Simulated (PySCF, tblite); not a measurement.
# C₄H₁₁AsGe: geometry, infrared bands and NMR shifts

Aim: predict the infrared bands and NMR shifts of C₄H₁₁AsGe (`C[C@@H]1[CH2][GeH2][C@@H]1[AsH2]`).

Programs: tblite 0.8.0 and PySCF 2.14.0, with density-fitted response routines of our own. Each step states its level of theory. These are calculated values for one molecule in the gas phase, unless marked as measured. Atoms are numbered from 0 throughout.

## (1) Starting geometry

17 atoms, charge 0, multiplicity 1; geometry from: force field or distance geometry start.

Bonds of the start (Å): C0–C1 1.52, C1–C2 1.55, C2–Ge3 1.93, Ge3–C4 1.92, C4–As5 1.99, C4–C1 1.55, C0–H6 1.11, C0–H7 1.11, C0–H8 1.11, C1–H9 1.11, C2–H10 1.12, C2–H11 1.11, Ge3–H12 1.55, Ge3–H13 1.56, C4–H14 1.11, As5–H15 1.55, As5–H16 1.57.

## (2) Optimising the geometry with GFN2-xTB

What the job is given:

```
{"job": {"kind": "relax", "xc": "GFN2-xTB", "basis": "xTB"}, "charge": 0, "multiplicity": 1}
C     -1.656200     0.468500    -0.819100
C     -0.604200    -0.514700    -0.344000
C     -0.687100    -0.806800     1.174700
Ge     1.123400    -0.259600     1.554300
C      0.859800    -0.015500    -0.331900
As     1.154700     1.886100    -0.823100
H     -1.657500     1.404200    -0.213900
H     -2.662900     0.009900    -0.729300
H     -1.482800     0.722500    -1.883300
H     -0.681100    -1.468500    -0.906900
H     -1.426500    -0.156800     1.704600
H     -0.857200    -1.885000     1.386000
H      1.194400     1.063200     2.367100
H      2.054100    -1.467000     1.886400
H      1.523100    -0.678100    -0.919000
H      1.084700     1.571700    -2.337800
H      2.714400     1.717700    -0.774800
```

Command:

```
OMP_NUM_THREADS=1 python probes_run.py task.json out
```

This one command runs all jobs of the session in turn.

Output:

```text
step      E/eV     max force
  0    -500.56348    1.954
  1    -500.71967    0.614
  2    -500.79084    0.583
  3    -500.84523    0.533
  4    -500.89659    0.603
  5    -500.93886    0.541
  6    -500.97013    0.442
  7    -500.98979    0.350
  8    -501.00435    0.301
  9    -501.01319    0.279
 10    -501.01847    0.151
 11    -501.02118    0.110
 12    -501.02283    0.107
 13    -501.02424    0.113
 14    -501.02529    0.073
 15    -501.02592    0.055
 16    -501.02631    0.050
 17    -501.02664    0.051
 18    -501.02698    0.052
 19    -501.02729    0.051
 20    -501.02753    0.035
 21    -501.02774    0.038
 22    -501.02799    0.051
 23    -501.02829    0.072
 24    -501.02860    0.063
 25    -501.02885    0.032
 26    -501.02902    0.029
 27    -501.02916    0.031
 28    -501.02931    0.035
 29    -501.02945    0.025
 30    -501.02957    0.023
 31    -501.02966    0.021
 32    -501.02974    0.021
 33    -501.02981    0.020
 34    -501.02988    0.020
 35    -501.02995    0.022
 36    -501.03003    0.024
 37    -501.03011    0.021
 38    -501.03020    0.024
 39    -501.03026    0.020
 40    -501.03031    0.019
 41    -501.03036    0.018
 42    -501.03041    0.021
 43    -501.03048    0.027
 44    -501.03056    0.025
 45    -501.03062    0.018
 46    -501.03067    0.017
 47    -501.03071    0.017
 48    -501.03077    0.024
 49    -501.03082    0.026
 50    -501.03088    0.022
 51    -501.03091    0.015
 52    -501.03094    0.014
 53    -501.03098    0.023
 54    -501.03103    0.025
 55    -501.03108    0.023
 56    -501.03114    0.023
 57    -501.03122    0.026
 58    -501.03133    0.041
 59    -501.03151    0.052
 60    -501.03179    0.062
 61    -501.03213    0.062
 62    -501.03249    0.048
 63    -501.03289    0.061
 64    -501.03346    0.088
 65    -501.03442    0.118
 66    -501.03606    0.165
 67    -501.03860    0.217
 68    -501.04209    0.269
 69    -501.03570    0.351
 70    -501.04975    0.196
 71    -501.05278    0.111
 72    -501.05753    0.116
 73    -501.06232    0.193
 74    -501.06563    0.206
 75    -501.06881    0.155
 76    -501.07267    0.130
 77    -501.07602    0.135
 78    -501.07921    0.103
 79    -501.08043    0.132
 80    -501.08171    0.083
 81    -501.08340    0.069
 82    -501.08411    0.071
 83    -501.08505    0.061
 84    -501.08561    0.054
 85    -501.08609    0.052
 86    -501.08660    0.058
 87    -501.08718    0.062
 88    -501.08769    0.051
 89    -501.08807    0.044
 90    -501.08835    0.042
 91    -501.08862    0.037
 92    -501.08888    0.034
 93    -501.08911    0.033
 94    -501.08933    0.041
 95    -501.08958    0.038
 96    -501.08984    0.039
 97    -501.09007    0.036
 98    -501.09025    0.037
 99    -501.09041    0.035
100    -501.09056    0.030
101    -501.09068    0.027
102    -501.09075    0.025
103    -501.09082    0.021
104    -501.09090    0.028
105    -501.09103    0.033
106    -501.09117    0.028
107    -501.09128    0.025
108    -501.09135    0.024
109    -501.09141    0.019
110    -501.09150    0.025
111    -501.09161    0.026
112    -501.09171    0.021
113    -501.09178    0.024
114    -501.09184    0.022
115    -501.09188    0.018
116    -501.09193    0.013
117    -501.09196    0.013
118    -501.09198    0.011
119    -501.09200    0.009
```

Step by step: (not every step is listed)

| step | energy from step 0 (eV) | largest force (eV/Å) |
| --- | --- | --- |
| 0 | 0.0000 | 1.9542 |
| 1 | -0.1562 | 0.6137 |
| 2 | -0.2274 | 0.5834 |
| 3 | -0.2817 | 0.5326 |
| 4 | -0.3331 | 0.6027 |
| 5 | -0.3754 | 0.5407 |
| 6 | -0.4066 | 0.4423 |
| 7 | -0.4263 | 0.3495 |
| 8 | -0.4409 | 0.3014 |
| 18 | -0.4635 | 0.0523 |
| 28 | -0.4658 | 0.0347 |
| 38 | -0.4667 | 0.0243 |
| 48 | -0.4673 | 0.0239 |
| 58 | -0.4678 | 0.0406 |
| 68 | -0.4786 | 0.2695 |
| 78 | -0.5157 | 0.1027 |
| 88 | -0.5242 | 0.0508 |
| 98 | -0.5268 | 0.0372 |
| 108 | -0.5279 | 0.0236 |
| 114 | -0.5284 | 0.0222 |
| 115 | -0.5284 | 0.0182 |
| 116 | -0.5284 | 0.0135 |
| 117 | -0.5285 | 0.0126 |
| 118 | -0.5285 | 0.0112 |
| 119 | -0.5285 | 0.0090 |

Close pairs (by a distance rule), those that changed most:

| bond | before (Å) | after (Å) | change (Å) |
| --- | --- | --- | --- |
| Ge3–C4 | 1.920 | 1.996 | +0.076 |
| As5–H16 | 1.570 | 1.503 | -0.066 |
| C2–Ge3 | 1.929 | 1.984 | +0.055 |
| Ge3–H13 | 1.560 | 1.514 | -0.046 |
| Ge3–H12 | 1.554 | 1.516 | -0.038 |
| As5–H15 | 1.549 | 1.514 | -0.035 |
| C2–H10 | 1.118 | 1.092 | -0.026 |
| C2–H11 | 1.112 | 1.088 | -0.024 |

The end geometry stands in the next job.

## (3) Infrared spectrum with GFN2-xTB

What the job is given:

```
{"job": {"kind": "ir", "xc": "GFN2-xTB", "basis": "xTB"}, "charge": 0, "multiplicity": 1}
C     -1.615173     0.161222    -1.047920
C     -0.542051    -0.538910    -0.231723
C     -0.733935    -0.458274     1.294089
Ge     1.237385    -0.518550     1.507668
C      0.885049     0.028872    -0.379487
As     0.944854     2.007444    -0.506085
H     -1.688357     1.211242    -0.750358
H     -2.583805    -0.311229    -0.893751
H     -1.371535     0.120189    -2.109733
H     -0.519137    -1.597045    -0.521983
H     -1.128603     0.520811     1.573510
H     -1.385650    -1.224384     1.708342
H      1.931460     0.418162     2.476583
H      1.826843    -1.897466     1.715908
H      1.449502    -0.422078    -1.198759
H      0.843441     2.059978    -2.015615
H      2.442713     2.031884    -0.630594
```

Output:

```text
mode    cm-1     km/mol
  1      85.9      0.13
  2     109.0      0.15
  3     156.8      0.78
  4     177.6      0.04
  5     233.6      0.37
  6     314.5      0.71
  7     338.5     11.39
  8     386.0     15.65
  9     446.9     33.00
 10     475.6      7.52
 11     540.9     72.51
 12     583.1    137.66
 13     630.4     47.49
 14     653.3     26.91
 15     728.9     58.78
 16     769.0     21.58
 17     791.7    173.67
 18     815.4    191.23
 19     885.1      9.45
 20     954.9      0.19
 21     984.0     16.93
 22    1012.7    162.21
 23    1015.6      2.00
 24    1073.6      3.63
 25    1106.4      6.77
 26    1131.9      5.57
 27    1184.9      2.09
 28    1201.3     10.14
 29    1287.3      5.86
 30    1322.8      2.49
 31    1398.3      4.29
 32    1446.9      3.12
 33    1476.1      3.17
 34    1486.4      3.77
 35    1835.9    292.48
 36    1842.7    905.12
 37    1914.3    639.70
 38    1934.2    619.30
 39    2890.7     38.80
 40    2913.7     64.43
 41    2947.1      4.33
 42    2952.8    117.61
 43    2992.2     37.22
 44    2999.6     37.39
 45    3020.0     36.08
```

The strongest bands and the atoms that carry them (share of the mass-weighted mode):

| cm⁻¹ | km/mol | atoms |
| --- | --- | --- |
| 583 | 137.7 | H13 27 %, C4 20 %, H15 17 %, Ge3 11 % |
| 792 | 173.7 | H12 20 %, H11 16 %, H10 12 %, C2 12 % |
| 815 | 191.2 | H13 39 %, H12 26 % |
| 1013 | 162.2 | H15 49 %, H16 49 % |
| 1836 | 292.5 | H15 70 %, H12 19 % |
| 1843 | 905.1 | H12 41 %, H13 30 %, H15 28 % |
| 1914 | 639.7 | H16 94 % |
| 1934 | 619.3 | H13 57 %, H12 37 % |

## (4) Shielding tensors: PBE0/pcSseg-1

Settings changed since step 3:

```diff
@@ -1,2 +1,2 @@
-{"job": {"kind": "ir", "xc": "GFN2-xTB", "basis": "xTB"}, "charge": 0, "multiplicity": 1}
+{"job": {"kind": "nmr", "xc": "PBE0", "basis": "pcSseg-1"}, "charge": 0, "multiplicity": 1}
 C     -1.615173     0.161222    -1.047920
```

Method: GIAO PBE0/pcSseg-1 NMR shielding, non-relativistic, gas phase.

Output:

```text
coarse grid: 62664 points
cycle   1  E = -4470.5811055624  dE = -9.842e-01  |g| = 1.142e+00  |ddm| = 3.883e+00
cycle   2  E = -4470.5032402235  dE =  7.787e-02  |g| = 1.148e+00  |ddm| = 1.265e+00
cycle   3  E = -4470.6656143946  dE = -1.624e-01  |g| = 2.292e-01  |ddm| = 9.986e-01
cycle   4  E = -4470.6775015957  dE = -1.189e-02  |g| = 8.056e-02  |ddm| = 2.910e-01
cycle   5  E = -4470.6789426936  dE = -1.441e-03  |g| = 1.465e-02  |ddm| = 8.581e-02
cycle   6  E = -4470.6789856588  dE = -4.297e-05  |g| = 3.523e-03  |ddm| = 1.635e-02
cycle   7  E = -4470.6789878851  dE = -2.226e-06  |g| = 1.075e-03  |ddm| = 4.207e-03
final grid: 130040 points
cycle   8  E = -4470.6789950024  dE =  1.407e-07  |g| = 1.437e-03  |ddm| = 3.595e-03
cycle   9  E = -4470.6789945363  dE =  4.661e-07  |g| = 2.031e-03  |ddm| = 3.328e-03
cycle  10  E = -4470.6789954920  dE = -9.558e-07  |g| = 1.250e-04  |ddm| = 1.924e-03
cycle  11  E = -4470.6789954960  dE = -3.955e-09  |g| = 2.713e-05  |ddm| = 1.579e-04
cycle  12  E = -4470.6789954962  dE = -1.801e-10  |g| = 6.714e-06  |ddm| = 3.580e-05
converged SCF energy = -4470.6789954962

GIAO shielding tensors (ppm)
atom      isotropic    diamagn.    paramagn.     s11        s22        s33       span
  0 C      160.193     246.703     -86.509    146.733    149.441    184.406     37.672
  1 C      150.099     247.068     -96.969    132.525    156.881    160.892     28.367
  2 C      162.200     249.814     -87.614    134.911    157.527    194.164     59.253
  3 Ge    1473.131    2756.653   -1283.521   1374.499   1499.971   1544.925    170.426
  4 C      157.490     249.378     -91.888    137.287    143.487    191.698     54.411
  5 As    1737.257    2874.344   -1137.087   1552.743   1750.289   1908.738    355.996
  6 H       30.391      29.839       0.552     25.601     32.113     33.459      7.858
  7 H       30.526      28.902       1.625     25.819     27.671     38.089     12.270
  8 H       30.524      29.993       0.531     26.202     27.748     37.622     11.420
  9 H       28.855      32.586      -3.730     25.053     27.708     33.805      8.751
 10 H       29.847      30.262      -0.414     26.972     28.227     34.343      7.371
 11 H       30.002      30.450      -0.447     25.373     26.634     38.001     12.628
 12 H       27.216      29.092      -1.876     20.292     22.834     38.521     18.230
 13 H       26.992      29.573      -2.581     20.821     21.629     38.525     17.704
 14 H       28.647      32.348      -3.701     22.105     28.637     35.199     13.093
 15 H       28.217      29.364      -1.147     20.212     24.053     40.387     20.175
 16 H       28.858      29.481      -0.623     21.130     24.842     40.602     19.472
```

Wall time 90 s (1 thread of Arm Neoverse N1, shared host); peak memory 0.95 GiB.

The references, computed at this level on geometries of the same kind, shield at (ppm): 1H TMS 31.72, 13C TMS 186.9, 73Ge GeMe4 1331, 75As AsH3 1989. Their shielding less the atom's gives the shift. The references are single molecules in the gas phase. Shifts against hydride references such as AlH4− lie on their own scale. Atoms listed in one row are averaged.

| atoms | environment | σ (ppm) | δ (ppm) |
| --- | --- | --- | --- |
| C1 | sp3 CH in a ring | 150.1 | 36.8 |
| C4 | sp3 CH bonded to As and Ge | 157.5 | 29.4 |
| C0 | methyl carbon | 160.2 | 26.7 |
| C2 | sp3 CH2 bonded to Ge | 162.2 | 24.7 |
| H13 | hydrogen on a germanium bonded to 2 C, in a 4-membered ring | 26.99 | 4.73 |
| H12 | hydrogen on a germanium bonded to 2 C, in a 4-membered ring | 27.22 | 4.50 |
| H15, H16 | hydrogen on an arsenic bonded to C | 28.54 | 3.18 |
| H14 | hydrogen on an sp3 CH bonded to As and Ge | 28.65 | 3.07 |
| H9 | hydrogen on an sp3 CH in a ring | 28.86 | 2.86 |
| H10 | hydrogen on an sp3 CH2 bonded to Ge | 29.85 | 1.87 |
| H11 | hydrogen on an sp3 CH2 bonded to Ge | 30.00 | 1.71 |
| H6, H7, H8 | hydrogen on a methyl carbon | 30.48 | 1.24 |
| Ge3 | germanium bonded to 2 C, 2 H, in a 4-membered ring | 1473 | -142 |
| As5 | arsenic bonded to C, 2 H | 1737 | 251 |

The run also stored atomic charges by several schemes (e):

| atoms | Mulliken | IAO | Hirshfeld | ESP fit |
| --- | --- | --- | --- | --- |
| C0 | -0.19 | -0.42 | -0.12 | -0.56 |
| C1 | -0.29 | -0.09 | -0.03 | 0.45 |
| C2 | -0.36 | -0.50 | -0.16 | -0.50 |
| Ge3 | 0.41 | 0.58 | 0.32 | 0.33 |
| C4 | -0.57 | -0.51 | -0.15 | -0.36 |
| As5 | 0.02 | 0.20 | 0.13 | -0.20 |

Mayer bond orders: C0–C1 1.04, C1–C2 0.95, C2–Ge3 0.96, Ge3–C4 0.89, C4–As5 0.96, C4–C1 0.91.

Ring of atoms C1, C2, Ge3, C4: NICS(0) -2.1, NICS(1) -1.5, NICS(1)zz 4.2 ppm (means of both faces).

The fields below are evaluated on a grid from the run's orbitals.

Frontier orbitals at PBE0/pcSseg-1, with the share of their density that lies nearest to each atom:

| orbital | energy (eV) | lies on |
| --- | --- | --- |
| HOMO | -7.22 | As5 57 %; C4 10 %; H15, H16 about 8 % each |
| LUMO | 0.28 | Ge3 16 %; As5 13 %; H12, H13, H16 about 11 % each |

ELF in a plane through or near 6 of the atoms.

Ten even steps from ' ' (0.00) to '@' (1.00):
```
                                                        
                                                        
                                                        
                        ::--..                          
                    ..**@@@@@@==                        
                    --##@@@@@@**      ..::              
                ::--==**@@@@%%--    ==@@@@@@::          
            ..::--++%%%%::..**==  ..%%@@@@@@**          
          ::--::::::--%%****%%++++++##@@@@%%--          
      ..--####::++**..::..::==++##++----==..            
      ::**@@@@##::::==++====--..::==##**==..            
      ..--####++--::--++####**::    ..::..              
          ....      ..--==::::--::..                    
                  ::++**::::::++%%%%++                  
                **@@@@@@%%--==@@@@@@@@**                
              ..%%@@@@@@@@++==@@@@@@@@**                
                ==@@@@@@%%::..++%%%%**                  
                  ..----..                              
                                                        
                                                        
```
The map spans 11.2 Å across and 11.1 Å up, centred on the molecule. Atoms in the plane (x, y in Å): C0 (1.9, 0.4), C2 (-0.4, 1.4), H7 (2.4, 1.3), H11 (-0.3, 2.5), H15 (1.0, -2.8), H16 (-1.1, -3.0).

log10 of the density (e/Å³) in the same plane.

Ten even steps from '0' (-4.0) to '9' (1.3):
```
0000000000000000000000000000
0000000000000000000000000000
0000000000001110000000000000
0000000001223332100000000000
0000001122345554221110000000
0000122334557765333332100000
0001233445667775444554321000
0012344566678876556765421000
0123455678777777677775432000
0123456799766677778765422000
0123456666666666667765321000
0023345555667766555544311000
0012233444567776554432200000
0000112345667887665321000000
0000001345777777765421000000
0000001245676666665321000000
0000000234555444443210000000
0000000122333333322100000000
0000000001111111110000000000
0000000000000000000000000000
```
The map spans 11.2 Å across and 11.1 Å up, centred on the molecule. Atoms in the plane (x, y in Å): C0 (1.9, 0.4), C2 (-0.4, 1.4), H7 (2.4, 1.3), H11 (-0.3, 2.5), H15 (1.0, -2.8), H16 (-1.1, -3.0).

On the surface of density 0.002 e/bohr³ the electrostatic potential runs from -0.71 V near As5 to 0.85 V near Ge3.

## (5) Results

| quantity | value |
| --- | --- |
| strongest single infrared mode (GFN2-xTB) | 1843 cm⁻¹, 905 km/mol |
| zero-point energy (GFN2-xTB) | 79.3 kcal/mol |
| 13C shifts against TMS (PBE0/pcSseg-1) | 36.8, 29.4, 26.7, 24.7 ppm |
| 1H shifts against TMS (PBE0/pcSseg-1, means over atoms taken as alike) | 4.73, 4.50, 3.18, 3.07, 2.86, 1.87, 1.71, 1.24 ppm |
| 73Ge shifts against GeMe4 (PBE0/pcSseg-1) | -142 ppm |
| 75As shifts against AsH3 (PBE0/pcSseg-1) | 251 ppm |
| surface potential, least and greatest | -0.71 V and 0.85 V |

Over 119 steps the energy fell by 0.529 eV; of the close pairs, Ge3–C4 changed most, 1.920 to 1.996 Å. No mode is imaginary among the 45: a minimum at this level. The strongest single mode, at 1843 cm⁻¹, has its largest shares on H12, H13 and H15 (the list is cut at 3 atoms). Unscaled tight-binding wavenumbers are off by several per cent, some by more. Its intensities can rank the bands wrongly. At PBE0/pcSseg-1: Shielding is most anisotropic at As5 (span 356 ppm, paramagnetic term -1137 ppm). Spin-orbit coupling is left out, which matters for shieldings and couplings at and beside the heavy atoms.
